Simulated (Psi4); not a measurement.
# SeF (Selenium monofluoride), step by step, part 2 of 2

Psi4 1.11.

**6. A single-point energy at UCCSD(T)/cc-pVDZ (run 5)**

fse.xyz

```xyz
2
FSe
F      0.000000     0.000000     0.021905
Se     0.000000     0.000000     1.802403
```

fse.py

```python
import psi4

psi4.set_memory('1600 MB')
psi4.set_num_threads(1)
psi4.core.set_output_file('output.dat', False)

with open('fse.xyz') as f:
    atoms = ''.join(f.readlines()[2:])
mol = psi4.geometry('0 2\n' + atoms + '')

options = {'basis': 'cc-pVDZ', 'reference': 'uhf', 'scf_type': 'pk', 'freeze_core': True}
psi4.set_options(options)

E = psi4.energy('ccsd(t)')
print(f'ccsd(t) energy: {E:.10f} Eh')
```

Started as:

```console
python fse.py
```

output.dat:

```text
=> Loading Basis Set <=

    Name: CC-PVDZ
    Role: ORBITAL
    Keyword: BASIS

         ---------------------------------------------------------
                                   SCF
                              UHF Reference
                        1 Threads,   1525 MiB Core
         ---------------------------------------------------------

  ==> Geometry <==

    Molecular point group: c2v
    Full point group: C_inf_v

    Geometry (in Angstrom), charge = 0, multiplicity = 2:

       Center              X                  Y                   Z               Mass
    ------------   -----------------  -----------------  -----------------  -----------------
         F            0.000000000000     0.000000000000    -1.438521105743    18.998403162730
         SE           0.000000000000     0.000000000000     0.341976894257    79.916521800000

  Running in c2v symmetry.

  Rotational constants: A = ************  B =      0.34643  C =      0.34643 [cm^-1]
  Rotational constants: A = ************  B =  10385.85779  C =  10385.85779 [MHz]
  Nuclear repulsion =   90.945469450131370

  Charge       = 0
  Multiplicity = 2
  Electrons    = 43
  Nalpha       = 22
  Nbeta        = 21

  ==> Algorithm <==

  SCF Algorithm Type is PK.
  DIIS enabled.
  MOM disabled.
  Fractional occupation disabled.
  Guess Type is SAD.
  Energy threshold   = 1.00e-08
  Density threshold  = 1.00e-08
  Integral threshold = 1.00e-12

  ==> Primary Basis <==

  Basis Set: CC-PVDZ
    Blend: CC-PVDZ
    Number of shells: 17
    Number of basis functions: 41
    Number of Cartesian functions: 44
    Spherical Harmonics?: true
    Max angular momentum: 2

  ==> Integral Setup <==

  Using in-core PK algorithm.
   Calculation information:
      Number of atoms:                   2
      Number of AO shells:              17
      Number of primitives:            112
      Number of atomic orbitals:        44
      Number of basis functions:        41

      Integral cutoff                 1.00e-12
      Number of threads:                 1

  Performing in-core PK
  Using 742182 doubles for integral storage.
  We computed 11781 shell quartets total.
  Whereas there are 11781 unique shell quartets.

  ==> DiskJK: Disk-Based J/K Matrices <==

    J tasked:                  Yes
    K tasked:                  Yes
    wK tasked:                  No
    Memory [MiB]:             1144
    Schwarz Cutoff:          1E-12

  Minimum eigenvalue in the overlap matrix is 5.8657442067E-02.
  Reciprocal condition number of the overlap matrix is 2.2981113303E-02.
    Using symmetric orthogonalization.

  ==> Pre-Iterations <==

  SCF Guess: Superposition of Atomic Densities via on-the-fly atomic UHF (no occupation information).

   -------------------------
    Irrep   Nso     Nmo
   -------------------------
     A1        20      20
     A2         3       3
     B1         9       9
     B2         9       9
   -------------------------
    Total      41      41
   -------------------------

  ==> Iterations <==

                        Total Energy        Delta E     RMS |[F,P]|

   @UHF iter SAD: -2495.70045997734132   -2.49570e+03   0.00000e+00
   @UHF iter   1: -2499.05419555409526   -3.35374e+00   2.75979e-02 DIIS/ADIIS
   @UHF iter   2: -2499.19555361946004   -1.41358e-01   6.88719e-03 DIIS/ADIIS
   @UHF iter   3: -2499.20396661202631   -8.41299e-03   2.08248e-03 DIIS/ADIIS
   @UHF iter   4: -2499.20506528641363   -1.09867e-03   6.65540e-04 DIIS/ADIIS
   @UHF iter   5: -2499.20533046854644   -2.65182e-04   2.11629e-04 DIIS/ADIIS
   @UHF iter   6: -2499.20538451543280   -5.40469e-05   9.10651e-05 DIIS
   @UHF iter   7: -2499.20539436033641   -9.84490e-06   2.38691e-05 DIIS
   @UHF iter   8: -2499.20539484904657   -4.88710e-07   8.81464e-06 DIIS
   @UHF iter   9: -2499.20539493656270   -8.75161e-08   5.41433e-06 DIIS
   @UHF iter  10: -2499.20539500553468   -6.89720e-08   2.71197e-06 DIIS
   @UHF iter  11: -2499.20539502835163   -2.28169e-08   7.66212e-07 DIIS
   @UHF iter  12: -2499.20539502975862   -1.40699e-09   1.89214e-07 DIIS
   @UHF iter  13: -2499.20539502981046   -5.18412e-11   5.67706e-08 DIIS
   @UHF iter  14: -2499.20539502981410   -3.63798e-12   1.24740e-08 DIIS
   @UHF iter  15: -2499.20539502981455   -4.54747e-13   3.59587e-09 DIIS
  Energy and wave function converged.

  ==> Post-Iterations <==

   @Spin Contamination Metric:   8.699230181E-03
   @S^2 Expected:                7.500000000E-01
   @S^2 Observed:                7.586992302E-01
   @S   Expected:                5.000000000E-01
   @S   Observed:                5.000000000E-01

    Orbital Energies [Eh]
    ---------------------

    Alpha Occupied:

       1A1  -460.972852     2A1   -60.767076     1B1   -54.373155
       3A1   -54.369549     1B2   -54.366892     4A1   -26.296356
       5A1    -9.006580     2B1    -6.746440     6A1    -6.739424
       2B2    -6.724775     7A1    -2.729012     3B1    -2.727142
       3B2    -2.711388     1A2    -2.709020     8A1    -2.704837
       9A1    -1.570961    10A1    -0.935265     4B1    -0.667484
       4B2    -0.656310    11A1    -0.617818     5B1    -0.443531
       5B2    -0.384893

    Alpha Virtual:

      12A1     0.068302    13A1     0.508071     6B1     0.567402
       6B2     0.606281    14A1     0.609313    15A1     0.656536
       2A2     0.656629     7B1     0.679202     7B2     0.719137
      16A1     0.907606     8B1     1.533507     8B2     1.542176
      17A1     1.591497    18A1     2.413090    19A1     3.990144
       3A2     3.990186     9B1     4.006260     9B2     4.012361
      20A1     4.167318

    Beta Occupied:

       1A1  -460.969273     2A1   -60.764968     3A1   -54.368461
       1B2   -54.365712     1B1   -54.363269     4A1   -26.293219
[... 16 lines left out ...]
    Final Occupation by Irrep:
[... 6 lines left out ...]
  @UHF Final Energy: -2499.20539502981455
[... 3 lines left out ...]
    Nuclear Repulsion Energy =             90.9454694501313696
    One-Electron Energy =               -3662.5567714934168180
    Two-Electron Energy =                1072.4059070134708236
    Total Energy =                      -2499.2053950298145537
[... 23 lines left out ...]
 Dipole X            :          0.0000000            0.0000000            0.0000000
 Dipole Y            :          0.0000000            0.0000000            0.0000000
 Dipole Z            :          3.4288982           -2.4934474            0.9354507
[... 20 lines left out ...]
 OEINTS: Overlap, kinetic, potential, dipole, and quadrupole integrals
[... 88 lines left out ...]
	Frozen core energy     =  -2399.73491772097714
[... 37 lines left out ...]
	Size of irrep 0 of <iA|bC> integrals:      0.008 (MW) /      0.065 (MB)
	Size of irrep 1 of <iA|bC> integrals:      0.003 (MW) /      0.022 (MB)
	Size of irrep 2 of <iA|bC> integrals:      0.005 (MW) /      0.037 (MB)
	Size of irrep 3 of <iA|bC> integrals:      0.005 (MW) /      0.040 (MB)
	Total:                                     0.021 (MW) /      0.164 (MB)

	Size of irrep 0 of tIjAb amplitudes:       0.005 (MW) /      0.040 (MB)
	Size of irrep 1 of tIjAb amplitudes:       0.002 (MW) /      0.014 (MB)
	Size of irrep 2 of tIjAb amplitudes:       0.003 (MW) /      0.024 (MB)
	Size of irrep 3 of tIjAb amplitudes:       0.003 (MW) /      0.025 (MB)
	Total:                                     0.013 (MW) /      0.103 (MB)

	Nuclear Rep. energy          =     90.94546945013137
	SCF energy                   =  -2499.20539502981455
	One-electron energy          =   -343.75603601711873
	Two-electron (AA) energy     =     36.80024022801910
	Two-electron (BB) energy     =     32.31847584731100
	Two-electron (AB) energy     =     84.22137318281578
	Two-electron energy          =    153.34008925814589
	Reference energy             =  -2499.20539502981865

	total time  =          0 seconds =       0.00 minutes
            **************************
            *                        *
            *        CCENERGY        *
            *                        *
            **************************

    Nuclear Rep. energy (wfn)     =   90.945469450131370
    SCF energy          (wfn)     = -2499.205395029814554
    Reference energy    (file100) = -2499.205395029818646

    Input parameters:
    -----------------
    Wave function   =     CCSD_T
    Reference wfn   =     UHF
    Brueckner       =     No
    Memory (Mbytes) =     1600.0
    Maxiter         =     50
    R_Convergence   =     1.0e-07
    E_Convergence   =     1.0e-06
    Restart         =     Yes
    DIIS            =     Yes
    AO Basis        =     NONE
    ABCD            =     NEW
    Cache Level     =     2
    Cache Type      =     LRU
    Print Level     =     1
    Num. of threads =     1
    # Amps to Print =     10
    Print MP2 Amps? =     No
    Analyze T2 Amps =     No
    Print Pair Ener =     No
    Local CC        =     No
    SCS-MP2         =     False
    SCSN-MP2        =     False
    SCS-CCSD        =     False

MP2 correlation energy -0.2954022693332831
                Solving CC Amplitude Equations
                ------------------------------
  Iter             Energy              RMS        T1Diag      D1Diag    New D1Diag    D2Diag
  ----     ---------------------    ---------   ----------  ----------  ----------   --------
     0        -0.295402269333283    0.000e+00    0.000000    0.000000    0.000000    0.000000
     1        -0.298624867301842    8.337e-02    0.014269    0.000000    0.000000    0.000000
     2        -0.307051036184823    2.768e-02    0.014136    0.000000    0.000000    0.000000
[... 13 lines of this table left out ...]
    16        -0.309877570360160    7.046e-08    0.021405    0.000000    0.000000    0.000000

    Iterations converged.

    Largest TIA Amplitudes:
              4   0        -0.0388564395
              4   4        -0.0123111863
              4   5         0.0109896800
              7  12        -0.0104786171
             10  16        -0.0087522653
              3   4         0.0066533057
              3   0        -0.0054020060
              4   2         0.0051761406
              3   1         0.0048980463
              4   6        -0.0046745304

    Largest Tia Amplitudes:
              7  11        -0.0794109324
              3   0        -0.0241842136
              4   0        -0.0214032695
              3   3         0.0125199975
              4   3        -0.0103068383
              4   5         0.0100397691
              7  12        -0.0093938359
              9  17        -0.0093665603
              3   2         0.0081097592
              4   4        -0.0077035702

    Largest TIJAB Amplitudes:
     11   8   9   3        -0.0359017549
      8   4  12   0        -0.0247256922
     11   4  16   0        -0.0243973805
     10   7  17  13        -0.0184679994
     11   8  15  11        -0.0179521015
     11   8  16  12        -0.0177805116
     10   4  17   5        -0.0153819301
      7   4  13   5        -0.0150772821
     10   7  10   7        -0.0149096988
     10   4  17   0        -0.0135843041

    Largest Tijab Amplitudes:
      7   4  11   0        -0.0311368113
     10   4  17   0        -0.0234534588
      9   7  18  14        -0.0191105383
     10   3  11   9        -0.0159937595
      9   7  10   7        -0.0150967096
      9   4  18   5        -0.0147027346
      7   4  14   5        -0.0145173326
      7   4  14   0        -0.0132838735
      9   4  18   0        -0.0126565161
      7   4  11   2         0.0123691277

    Largest TIjAb Amplitudes:
      4   4   0   0        -0.0830926631
     11  10   0   0        -0.0462044353
     11  10   9   9        -0.0398140968
     11  10   3   3         0.0390905344
     11  10  15  16        -0.0367186590
     10   9  17  18        -0.0366956051
      8   3   3  11         0.0365697503
      7   7  13  14        -0.0363316827
      4   7   0  11        -0.0362835733
     11   3   9  11         0.0362739436

    SCF energy       (wfn)                    = -2499.205395029814554
    Reference energy (file100)                = -2499.205395029818646

    Opposite-spin MP2 correlation energy      =   -0.215423021298172
    Same-spin MP2 correlation energy          =   -0.079979248035111
    Singles MP2 correlation energy            =   -0.000000000000000
    MP2 correlation energy                    =   -0.295402269333283
      * MP2 total energy                      = -2499.500797299152055

    Opposite-spin CCSD correlation energy     =   -0.237368382552416
    Same-spin CCSD correlation energy         =   -0.072509187807743
    Singles CCSD correlation energy           =   -0.000000000000000
    CCSD correlation energy                   =   -0.309877570360160
      * CCSD total energy                     = -2499.515272600178832

            **************************
            *                        *
            *        CCTRIPLES       *
            *                        *
            **************************

    Wave function   =    CCSD_T
    Reference wfn   =      UHF

    Nuclear Rep. energy (wfn)                =   90.945469450131370
    SCF energy          (wfn)                = -2499.205395029814554
    Reference energy    (file100)            = -2499.205395029818646
    CCSD energy         (file100)            =   -0.309877570360160
    Total CCSD energy   (file100)            = -2499.515272600178832

    Number of ijk index combinations:
    Spin Case AAA:                                 220
    Spin Case BBB:                                 165
    Spin Case AAB:                                 726
    Spin Case ABB:                                 660
    AAA (T) energy                             =   -0.000162054769184
    BBB (T) energy                             =   -0.000183788387134
    AAB (T) energy                             =   -0.003241266707123
    ABB (T) energy                             =   -0.003167881153161
    (T) energy                                   =   -0.006754991016602
      * CCSD(T) total energy                     = -2499.522027591195183
```

The script printed:

```text
ccsd(t) energy: -2499.5220275912 Eh
```

It took 19 s on 1 thread of Intel Xeon Platinum 8375C at 2.90GHz (Ice Lake), shared host; peak memory 0.39 GiB.

**7. What came out**

The summary covers parts 1 to 2.

| quantity | value |
| --- | --- |
| run 1, U-r2SCAN/6-311G**: total energy at the end | -2501.27143 Eh |
| run 1, U-r2SCAN/6-311G**: dipole moment | 1.64 D |
| run 1, U-r2SCAN/6-311G**: HOMO energy (highest over α and β) | -5.99 eV |
| run 1, U-r2SCAN/6-311G**: LUMO energy (lowest over α and β) | -5.30 eV |
| run 1, U-r2SCAN/6-311G**: bond length | 1.780 Å |
| run 1, U-r2SCAN/6-311G**: ⟨S²⟩ | 0.753 |
| run 5, UCCSD(T)/cc-pVDZ: total energy | -2499.52203 Eh |
| run 5, UCCSD(T)/cc-pVDZ: HOMO energy (Hartree–Fock orbitals) (highest over α and β) | -9.93 eV |
| run 5, UCCSD(T)/cc-pVDZ: LUMO energy (Hartree–Fock orbitals) (lowest over α and β) | -0.29 eV |
| run 5, UCCSD(T)/cc-pVDZ: correlation energy (10 core orbitals frozen) | -316.6 mEh |
| run 5, UCCSD(T)/cc-pVDZ: (T) correction | -6.75 mEh |
| run 5, UCCSD(T)/cc-pVDZ: ⟨S²⟩ of the reference determinant | 0.759 |
| run 5, UCCSD(T)/cc-pVDZ: T1 diagnostic | 0.021 |
| run 2, U-r2SCAN/6-311G** | no result (not converged) |
| run 3, U-r2SCAN/6-311G** | no result (not converged) |
| run 4, U-r2SCAN/6-311G** | no result (not converged) |

The optimisation (run 1, U-r2SCAN/6-311G**) took 3 steps and changed the energy by -0.009 eV. The triples (run 5, UCCSD(T)/cc-pVDZ) make up 2.1 % of the correlation energy. 3 of the 5 runs did not end normally.
